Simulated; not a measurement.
**IrF: one candidate structure**

Where does IrF go from the start given, rock salt type (Fm-3m, No. 225)?


Computed with an electronic-structure code (DFT PBE, scalar-relativistic, plane waves, PAW, unless a step's input says otherwise).

### Step 1. The system as given

Symmetry: Fm-3m, No. 225, cubic system. Conventional cell: a = 4.604 Å, b = 4.604 Å, c = 4.604 Å, α = 90.00°, β = 90.00°, γ = 90.00°. Ir (site symmetry m-3m) is surrounded by 6 F at 2.30 Å. Around F (site symmetry m-3m) lie 6 Ir at 2.30 Å.

Structure file:

```cif
data_structure
_symmetry_space_group_name_H-M 'P 1'
_symmetry_Int_Tables_number 1
_cell_length_a 3.2555
_cell_length_b 3.2555
_cell_length_c 3.2555
_cell_angle_alpha 60.000
_cell_angle_beta 60.000
_cell_angle_gamma 60.000
_cell_volume 24.40
loop_
_atom_site_label
_atom_site_type_symbol
_atom_site_fract_x
_atom_site_fract_y
_atom_site_fract_z
_atom_site_occupancy
Ir1 Ir 0.00000 0.00000 0.00000 1
F1 F 0.50000 0.50000 0.50000 1
```

### Step 2. Quick check of gap, pressure and forces

Contents of input.yaml:

```yaml
crystal:
  lattice:
    - [0.0, 2.3020186451, 2.3020186451]
    - [2.3020186451, 0.0, 2.3020186451]
    - [2.3020186451, 2.3020186451, 0.0]
  atoms:
    - { symbol: Ir, position: [0.0, 0.0, 0.0], spin: 1.0 }
    - { symbol: F, position: [0.5, 0.5, 0.5] }
basis:
  ecutwfc: 420
kpoints:
  mp_grid: { grid: [6, 6, 6] }
hamiltonian:
  xc: pbe
scf:
  occupations: { method: gaussian, width: 0.1 }
  lower_state_search: "off"
output:
  forces: true
  stress: true
  eigenvalues: true
  populations: true
magnetization:
  spin_polarized: true
```

Launch:

```sh
dft run input.yaml --threads 1 --pin off --max-ram 2560MiB --backend cpu --events-out ev --progress --plain --runs-dir out
```

The program printed (excerpt; [...] marks lines left out):

```text
Warning: RAYON_NUM_THREADS=1 ignored (pool sized by the plan → 1); use --threads N
[...]
Pseudopotentials: kind: paw
Pseudopotential: Ir, paw, valence charge 17, recommended cutoff 420 eV (normal), Ir.paw
Pseudopotential: F, paw, valence charge 7, recommended cutoff 420 eV (normal), F.paw
Functional definition: PBE
[...]
Crystal: 2 atoms, lattice volume = 24.398 Å³
Basis set: ecut = 420 eV, 531 PW (Γ), exchange–correlation on 48×48×48 points (8 copies of the dense FFT grid, shifted against one another)
Bands: 17, of which v1, the nominal top of the filled ones, is band 12 counted from 1 (11 counted from 0)
Symmetry: 48 space group operations
Space group: Fm-3m (ITA 225), of the structure as read, at distance tolerance 2.9e-5 Å
Magnetic group: BNS 225.116 (UNI 1618), of the structure as read, at distance tolerance 2.9e-5 Å
k-points: 16 of 216
[...]
WARN: the starting moments were not kept: the SCF closed with an absolute magnetisation of 8.3e-5 μB, where they sum to 1 μB in size (1 site). That is at most 0.1 of that sum. Measured as dr2_m measures the in/out step, that magnetisation stands 2.7e-9 eV from none, at or under the [...]
Free energy (F): -12738.272619 eV
[...]
E sigma→0 (E₀):  -12738.265538 eV
Entropy (-TS):   -0.014163 eV (-7.082 meV/atom)
Fermi energy:    16.756947 eV
[...]
--- Forces (eV/Å), atoms counted from 1 ---
  atom   1  Ir    -0.00000000     0.00000000    -0.00000000
  atom   2  F      0.00000000    -0.00000000     0.00000000
[...]
--- Stress (GPa, compression-positive) ---
       19.524302      -0.000000       0.000000
       -0.000000      19.524302       0.000000
        0.000000       0.000000      19.524302
  P = ⅓ Tr σ = 19.5243 GPa (195.243 kbar)
--- Band table (eV; the first three rows and the last of 32) ---
  k-point 0 ↑: bands = ["-74.5931", "-31.5051", "-31.5051", "-31.5051", "-9.3603", "9.8560", "9.8560", "9.8560", "13.1349", "14.5039", "14.5039", "14.5039", "15.4052", "15.4052", "29.2530", "37.6955", "37.6955"]
[...]
--- Löwdin populations: 2 sites ---
  site symbol       q [e]    m [muB]
     0     Ir     16.4919    -0.0001
     1      F      7.4178     0.0000
  spilling = 0.003759 (of n_electrons = 24.000000)
```

Run time: 3.3 s. Hardware: 1 thread of Intel Xeon 6975P-C (Granite Rapids), shared host; peak memory 0.3 GiB.

Site by site:

```tsv
atom	Löwdin electrons
Ir1	16.49
F2	7.42
```

The probe gives pressure 19.5 GPa, largest force 0.00 eV/Å, gap on this mesh none (metal). Stress or forces are large, so a loose relaxation on a coarse mesh comes first.

[end of part 1 of 4]
